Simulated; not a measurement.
# An F vacancy in rocksalt KF, 63 atoms, charge +1, part 2 of 2

PAW.

### Step 4. Nudged elastic band for the jump

The input, in.yaml:

```yaml
crystal:
  lattice:
    - [10.611928, 0.000000, 0.000000]
    - [0.000000, 10.611928, 0.000000]
    - [0.000000, 0.000000, 10.611928]
  atoms:
    - { symbol: F, position: [0.249455, 0.000247, 0.999912] }
    - { symbol: F, position: [0.249512, 0.000184, 0.499916] }
    - { symbol: F, position: [0.249661, 0.500294, 0.999883] }
    - { symbol: F, position: [0.749452, 0.000243, 0.999873] }
    - { symbol: F, position: [0.749513, 0.000076, 0.499883] }
    - { symbol: F, position: [0.749582, 0.500266, 0.999827] }
    - { symbol: F, position: [0.749478, 0.500090, 0.499710] }
    - { symbol: F, position: [0.000625, 0.251470, 0.999943] }
    - { symbol: F, position: [0.004356, 0.255190, 0.499871] }
    - { symbol: F, position: [0.000703, 0.749025, 0.999929] }
    - { symbol: F, position: [0.004445, 0.745259, 0.499946] }
    - { symbol: F, position: [0.498240, 0.251509, 0.999674] }
    - { symbol: F, position: [0.494468, 0.255096, 0.499690] }
    - { symbol: F, position: [0.498243, 0.749087, 0.999854] }
    - { symbol: F, position: [0.494672, 0.745298, 0.499905] }
    - { symbol: F, position: [0.000663, 0.000093, 0.251137] }
    - { symbol: F, position: [0.000674, 0.000304, 0.748704] }
    - { symbol: F, position: [0.004598, 0.500139, 0.254913] }
    - { symbol: F, position: [0.004415, 0.500154, 0.745053] }
    - { symbol: F, position: [0.498247, 0.000247, 0.251073] }
    - { symbol: F, position: [0.498252, 0.000300, 0.748682] }
    - { symbol: F, position: [0.494673, 0.500174, 0.254645] }
    - { symbol: F, position: [0.494655, 0.500220, 0.744835] }
    - { symbol: F, position: [0.249497, 0.254977, 0.254722] }
    - { symbol: F, position: [0.249444, 0.255181, 0.744796] }
    - { symbol: F, position: [0.249585, 0.745155, 0.254917] }
    - { symbol: F, position: [0.249453, 0.745218, 0.744902] }
    - { symbol: F, position: [0.749459, 0.251379, 0.250936] }
    - { symbol: F, position: [0.749401, 0.251441, 0.748469] }
    - { symbol: F, position: [0.749560, 0.748979, 0.251060] }
    - { symbol: F, position: [0.749521, 0.749010, 0.748760] }
    - { symbol: K, position: [0.998285, 0.000310, 0.999913] }
    - { symbol: K, position: [0.996755, 0.000097, 0.499934] }
    - { symbol: K, position: [0.996731, 0.500263, 0.000030] }
    - { symbol: K, position: [0.983145, 0.500181, 0.499868] }
    - { symbol: K, position: [0.500593, 0.000218, 0.999876] }
    - { symbol: K, position: [0.502275, 0.000163, 0.499816] }
    - { symbol: K, position: [0.502387, 0.500320, 0.999652] }
    - { symbol: K, position: [0.515851, 0.500153, 0.499810] }
    - { symbol: K, position: [0.249443, 0.247475, 0.999806] }
    - { symbol: K, position: [0.249426, 0.233772, 0.499783] }
    - { symbol: K, position: [0.249423, 0.752976, 0.999938] }
    - { symbol: K, position: [0.249533, 0.766575, 0.499854] }
    - { symbol: K, position: [0.749366, 0.249024, 0.999757] }
    - { symbol: K, position: [0.749414, 0.247279, 0.499739] }
    - { symbol: K, position: [0.749506, 0.751515, 0.999850] }
    - { symbol: K, position: [0.749560, 0.752864, 0.499891] }
    - { symbol: K, position: [0.249448, 0.000134, 0.247107] }
    - { symbol: K, position: [0.249455, 0.000252, 0.752708] }
    - { symbol: K, position: [0.249741, 0.500064, 0.233496] }
    - { symbol: K, position: [0.249450, 0.500212, 0.766261] }
    - { symbol: K, position: [0.749486, 0.000187, 0.248658] }
    - { symbol: K, position: [0.749429, 0.000257, 0.751036] }
    - { symbol: K, position: [0.749520, 0.500150, 0.246968] }
    - { symbol: K, position: [0.749523, 0.500156, 0.752579] }
    - { symbol: K, position: [0.998578, 0.249338, 0.249088] }
    - { symbol: K, position: [0.998557, 0.249477, 0.750684] }
    - { symbol: K, position: [0.998685, 0.750947, 0.249074] }
    - { symbol: K, position: [0.998621, 0.751079, 0.750770] }
    - { symbol: K, position: [0.500309, 0.249366, 0.248846] }
    - { symbol: K, position: [0.500258, 0.249376, 0.750521] }
    - { symbol: K, position: [0.500450, 0.751048, 0.249030] }
    - { symbol: K, position: [0.500342, 0.751063, 0.750708] }
  symmetry: { detect: false }
kpoints:
  mp_grid: { grid: [1, 1, 1], shift: [0.25, 0.25, 0.25] }
hamiltonian:
  xc: pbesol
total_charge: 1
scf:
  occupations: { method: fermi_dirac, width: 0.01 }
neb:
  images: 5
  f_tol: 0.06
  max_iterations: 90
  relax_end_points: true
  final_atoms:
    - { symbol: F, position: [0.249455, 0.000247, 0.999912] }
    - { symbol: F, position: [0.249512, 0.000184, 0.499916] }
    - { symbol: F, position: [0.249661, 0.500294, 0.999883] }
    - { symbol: F, position: [0.749452, 0.000243, 0.999873] }
    - { symbol: F, position: [0.749513, 0.000076, 0.499883] }
    - { symbol: F, position: [0.749582, 0.500266, 0.999827] }
    - { symbol: F, position: [0.749478, 0.500090, 0.499710] }
    - { symbol: F, position: [0.000625, 0.251470, 0.999943] }
    - { symbol: F, position: [0.004356, 0.255190, 0.499871] }
    - { symbol: F, position: [0.000703, 0.749025, 0.999929] }
    - { symbol: F, position: [0.004445, 0.745259, 0.499946] }
    - { symbol: F, position: [0.498240, 0.251509, 0.999674] }
    - { symbol: F, position: [0.250000, 0.500000, 0.500000] }
    - { symbol: F, position: [0.498243, 0.749087, 0.999854] }
    - { symbol: F, position: [0.494672, 0.745298, 0.499905] }
    - { symbol: F, position: [0.000663, 0.000093, 0.251137] }
    - { symbol: F, position: [0.000674, 0.000304, 0.748704] }
    - { symbol: F, position: [0.004598, 0.500139, 0.254913] }
    - { symbol: F, position: [0.004415, 0.500154, 0.745053] }
    - { symbol: F, position: [0.498247, 0.000247, 0.251073] }
    - { symbol: F, position: [0.498252, 0.000300, 0.748682] }
    - { symbol: F, position: [0.494673, 0.500174, 0.254645] }
    - { symbol: F, position: [0.494655, 0.500220, 0.744835] }
    - { symbol: F, position: [0.249497, 0.254977, 0.254722] }
    - { symbol: F, position: [0.249444, 0.255181, 0.744796] }
    - { symbol: F, position: [0.249585, 0.745155, 0.254917] }
    - { symbol: F, position: [0.249453, 0.745218, 0.744902] }
    - { symbol: F, position: [0.749459, 0.251379, 0.250936] }
    - { symbol: F, position: [0.749401, 0.251441, 0.748469] }
    - { symbol: F, position: [0.749560, 0.748979, 0.251060] }
    - { symbol: F, position: [0.749521, 0.749010, 0.748760] }
    - { symbol: K, position: [0.998285, 0.000310, 0.999913] }
    - { symbol: K, position: [0.996755, 0.000097, 0.499934] }
    - { symbol: K, position: [0.996731, 0.500263, 0.000030] }
    - { symbol: K, position: [0.983145, 0.500181, 0.499868] }
    - { symbol: K, position: [0.500593, 0.000218, 0.999876] }
    - { symbol: K, position: [0.502275, 0.000163, 0.499816] }
    - { symbol: K, position: [0.502387, 0.500320, 0.999652] }
    - { symbol: K, position: [0.515851, 0.500153, 0.499810] }
    - { symbol: K, position: [0.249443, 0.247475, 0.999806] }
    - { symbol: K, position: [0.249426, 0.233772, 0.499783] }
    - { symbol: K, position: [0.249423, 0.752976, 0.999938] }
    - { symbol: K, position: [0.249533, 0.766575, 0.499854] }
    - { symbol: K, position: [0.749366, 0.249024, 0.999757] }
    - { symbol: K, position: [0.749414, 0.247279, 0.499739] }
    - { symbol: K, position: [0.749506, 0.751515, 0.999850] }
    - { symbol: K, position: [0.749560, 0.752864, 0.499891] }
    - { symbol: K, position: [0.249448, 0.000134, 0.247107] }
    - { symbol: K, position: [0.249455, 0.000252, 0.752708] }
    - { symbol: K, position: [0.249741, 0.500064, 0.233496] }
    - { symbol: K, position: [0.249450, 0.500212, 0.766261] }
    - { symbol: K, position: [0.749486, 0.000187, 0.248658] }
    - { symbol: K, position: [0.749429, 0.000257, 0.751036] }
    - { symbol: K, position: [0.749520, 0.500150, 0.246968] }
    - { symbol: K, position: [0.749523, 0.500156, 0.752579] }
    - { symbol: K, position: [0.998578, 0.249338, 0.249088] }
    - { symbol: K, position: [0.998557, 0.249477, 0.750684] }
    - { symbol: K, position: [0.998685, 0.750947, 0.249074] }
    - { symbol: K, position: [0.998621, 0.751079, 0.750770] }
    - { symbol: K, position: [0.500309, 0.249366, 0.248846] }
    - { symbol: K, position: [0.500258, 0.249376, 0.750521] }
    - { symbol: K, position: [0.500450, 0.751048, 0.249030] }
    - { symbol: K, position: [0.500342, 0.751063, 0.750708] }
```

On the command line:

```bash
$ dft run in.yaml --threads 8 --pin off --max-ram 118750MiB --runs-dir r --events-out ev --progress --plain --backend cuda --devices 0,
```

From the report of the run (the log itself wasn't saved):

| item | value |
| --- | --- |
| plane waves | 23439 |
| k points | 1 |
| bands | 315 |
| electrons | 504 |
| SCF iterations of the last step | 7 |
| free energy (eV) | -73413.4808 |
| E at zero smearing (eV) | -73413.4808 |
| Fermi energy (eV) | 4.701 |
| largest force (eV/Å) | 0.017 on atom 39 |

It took 42 s on 1 × NVIDIA GB300 Max-Q with 8 threads of Arm Neoverse-V2, shared host; peak host memory 2.3 GiB.

Images of the final band:

| image | path (Å) | energy (eV) | F13: x | y | z (Å) |
| --- | --- | --- | --- | --- | --- |
| 0 | 0.00 | 0.000 | 5.247 | 2.707 | 5.303 |
| 1 | 0.73 | 0.146 | 4.902 | 3.053 | 5.351 |
| 2 | 1.46 | 0.494 | 4.444 | 3.512 | 5.473 |
| 3 | 2.18 | 0.657 | 3.976 | 3.980 | 5.694 |
| 4 | 2.91 | 0.496 | 3.507 | 4.448 | 5.475 |
| 5 | 3.64 | 0.148 | 3.049 | 4.907 | 5.351 |
| 6 | 4.37 | 0.000 | 2.704 | 5.252 | 5.304 |

At the highest image the nearest atoms to F13 are K39 at 2.35 Å, K41 at 2.35 Å, K61 at 2.81 Å, K51 at 2.82 Å, F23 at 3.10 Å.

The barrier read from these images is 0.66 eV, at the single k point (¼, ¼, ¼) in a cell of 63 atoms.

### Step 5. Single point with HSE06

The input, in.yaml:

```yaml
crystal:
  lattice:
    - [10.611928, 0.000000, 0.000000]
    - [0.000000, 10.611928, 0.000000]
    - [0.000000, 0.000000, 10.611928]
  atoms:
    - { symbol: F, position: [0.248243, 0.994276, 0.000404] }
    - { symbol: F, position: [0.249530, 0.988894, 0.499173] }
    - { symbol: F, position: [0.254753, 0.494938, 0.998345] }
    - { symbol: F, position: [0.747272, 0.002391, 0.999152] }
    - { symbol: F, position: [0.743366, 0.006267, 0.498717] }
    - { symbol: F, position: [0.755363, 0.501443, 0.000360] }
    - { symbol: F, position: [0.760786, 0.500092, 0.499135] }
    - { symbol: F, position: [0.993531, 0.248789, 0.000254] }
    - { symbol: F, position: [0.988214, 0.249995, 0.498932] }
    - { symbol: F, position: [0.001843, 0.747833, 0.999157] }
    - { symbol: F, position: [0.005736, 0.743956, 0.498708] }
    - { symbol: F, position: [0.494165, 0.255404, 0.998182] }
    - { symbol: F, position: [0.374648, 0.375082, 0.536559] }
    - { symbol: F, position: [0.500942, 0.756078, 0.000331] }
    - { symbol: F, position: [0.499724, 0.761505, 0.499112] }
    - { symbol: F, position: [0.998037, 0.998529, 0.251636] }
    - { symbol: F, position: [0.996984, 0.997558, 0.746830] }
    - { symbol: F, position: [0.009286, 0.497144, 0.253901] }
    - { symbol: F, position: [0.010103, 0.496738, 0.743835] }
    - { symbol: F, position: [0.496566, 0.009986, 0.253908] }
    - { symbol: F, position: [0.496101, 0.010618, 0.743785] }
    - { symbol: F, position: [0.504287, 0.504970, 0.252109] }
    - { symbol: F, position: [0.511335, 0.511984, 0.755193] }
    - { symbol: F, position: [0.244755, 0.245382, 0.252031] }
    - { symbol: F, position: [0.237584, 0.238405, 0.755104] }
    - { symbol: F, position: [0.252548, 0.740310, 0.253995] }
    - { symbol: F, position: [0.252960, 0.739771, 0.743901] }
    - { symbol: F, position: [0.739685, 0.253108, 0.253886] }
    - { symbol: F, position: [0.739134, 0.253608, 0.743844] }
    - { symbol: F, position: [0.751085, 0.751718, 0.251565] }
    - { symbol: F, position: [0.752157, 0.752708, 0.746754] }
    - { symbol: K, position: [0.997257, 0.997816, 0.998865] }
    - { symbol: K, position: [0.993094, 0.993703, 0.499504] }
    - { symbol: K, position: [0.004607, 0.498541, 0.997840] }
    - { symbol: K, position: [0.994222, 0.498330, 0.499600] }
    - { symbol: K, position: [0.497943, 0.005336, 0.997468] }
    - { symbol: K, position: [0.497788, 0.995006, 0.499543] }
    - { symbol: K, position: [0.505392, 0.506125, 0.000057] }
    - { symbol: K, position: [0.528934, 0.529624, 0.501258] }
    - { symbol: K, position: [0.243617, 0.244226, 0.000019] }
    - { symbol: K, position: [0.220120, 0.220767, 0.501187] }
    - { symbol: K, position: [0.251196, 0.745092, 0.997888] }
    - { symbol: K, position: [0.251354, 0.755480, 0.499569] }
    - { symbol: K, position: [0.744483, 0.251759, 0.997460] }
    - { symbol: K, position: [0.754775, 0.251968, 0.499564] }
    - { symbol: K, position: [0.751754, 0.752461, 0.998887] }
    - { symbol: K, position: [0.756016, 0.756581, 0.499448] }
    - { symbol: K, position: [0.247232, 0.994683, 0.245989] }
    - { symbol: K, position: [0.246769, 0.993541, 0.753523] }
    - { symbol: K, position: [0.257155, 0.492551, 0.241099] }
    - { symbol: K, position: [0.262544, 0.487103, 0.749297] }
    - { symbol: K, position: [0.747373, 0.002376, 0.247127] }
    - { symbol: K, position: [0.746370, 0.003291, 0.750604] }
    - { symbol: K, position: [0.755050, 0.502418, 0.245997] }
    - { symbol: K, position: [0.756144, 0.502984, 0.753594] }
    - { symbol: K, position: [0.993960, 0.247849, 0.245940] }
    - { symbol: K, position: [0.992921, 0.247337, 0.753476] }
    - { symbol: K, position: [0.001819, 0.747885, 0.247201] }
    - { symbol: K, position: [0.002638, 0.747068, 0.750772] }
    - { symbol: K, position: [0.492237, 0.257524, 0.240641] }
    - { symbol: K, position: [0.486133, 0.263612, 0.748854] }
    - { symbol: K, position: [0.501892, 0.755787, 0.246048] }
    - { symbol: K, position: [0.502302, 0.756746, 0.753506] }
  symmetry: { detect: false }
kpoints:
  mp_grid: { grid: [1, 1, 1], shift: [0.25, 0.25, 0.25] }
hamiltonian:
  xc: hse06
total_charge: 1
scf:
  occupations: { method: fermi_dirac, width: 0.01 }
output:
  forces: true
  eigenvalues: true
  populations: true
  charged_corrections: { epsilon: 5.5 }
  eigenstates: { kpoints: [[0.25, 0.25, 0.25]], e_range: [-6.0, 6.0], localisation: true }
```

On the command line:

```bash
$ dft run in.yaml --threads 8 --pin off --max-ram 118750MiB --runs-dir r --events-out ev --progress --plain --backend cuda --devices 0,
```

The log of this run was not kept. Its report gave:

| item | value |
| --- | --- |
| plane waves | 23439 |
| k points | 1 |
| bands | 315 |
| electrons | 504 |
| SCF iterations | 15 |
| outer exchange loops | 2 |
| free energy (eV) | -74377.8127 |
| E at zero smearing (eV) | -74377.8127 |
| Fermi energy (eV) | 4.186 |
| largest force (eV/Å) | 0.062 on atom 35 |
| monopole term (eV) | 0.350 |

Run time: 24 s. Hardware: 1 × NVIDIA GB300 Max-Q with 8 threads of Arm Neoverse-V2, shared host; peak host memory 3.5 GiB.

Spacing of the frontier levels at the single k point (¼, ¼, ¼): 7.74 eV (0.314 to 8.051 eV).

The states next to the gap (eigenstates.tsv), from the top filled level:

| level (eV) | spin | filling | atoms sharing it | main element | its share | largest atom |
| --- | --- | --- | --- | --- | --- | --- |
| -0.32 | both | 2.00 | 11.1 | F | 0.96 | F10 (0.13) |
| -0.31 | both | 2.00 | 9.4 | F | 0.96 | F23 (0.21) |
| -0.29 | both | 2.00 | 8.6 | F | 0.96 | F23 (0.20) |
| -0.28 | both | 2.00 | 2.4 | F | 0.96 | F13 (0.64) |
| -0.25 | both | 2.00 | 6.6 | F | 0.97 | F25 (0.24) |
| 0.00 | both | 2.00 | 2.2 | F | 0.95 | F13 (0.65) |
| 0.00 | both | 2.00 | 2.5 | F | 0.96 | F13 (0.59) |
| 7.74 | both | 0.00 | 21.1 | K | 0.64 | F13 (0.11) |

### Step 6. Results

What follows sums up all 2 parts.

| level | time | top filled to lowest empty (eV) |
| --- | --- | --- |
| PBEsol, relaxation | 4.6 s (GPU) | 5.65 |
| HSE06 | 24 s (GPU) | 7.37 |
| HSE06, at the band's top | 24 s (GPU) | 7.74 |

```
                   quantity                             value
                 relaxation  3 recorded steps, 0.78 eV gained
              largest shift                      0.21 Å (K50)
barrier forwards, backwards                     0.66, 0.66 eV
                       jump                       F by 3.60 Å
            band iterations                                10
    top less start by HSE06                           0.72 eV
```

**What this shows.** The relaxation lowers the energy by 0.78 eV; the largest shift is 0.21 Å (K50). The PBEsol barrier is 0.66 eV forwards and 0.66 eV back, about 25 times kT at 300 K, without charge corrections. The cell's size and k points aren't converged for it. The top is a first-order saddle. On the same two geometries HSE06 gives 0.72 eV. At the same k points, PBEsol gives a spacing 1.71 eV smaller than the 7.37 eV of HSE06. In a defect cell this spacing can involve defect levels, so it need not be the gap.
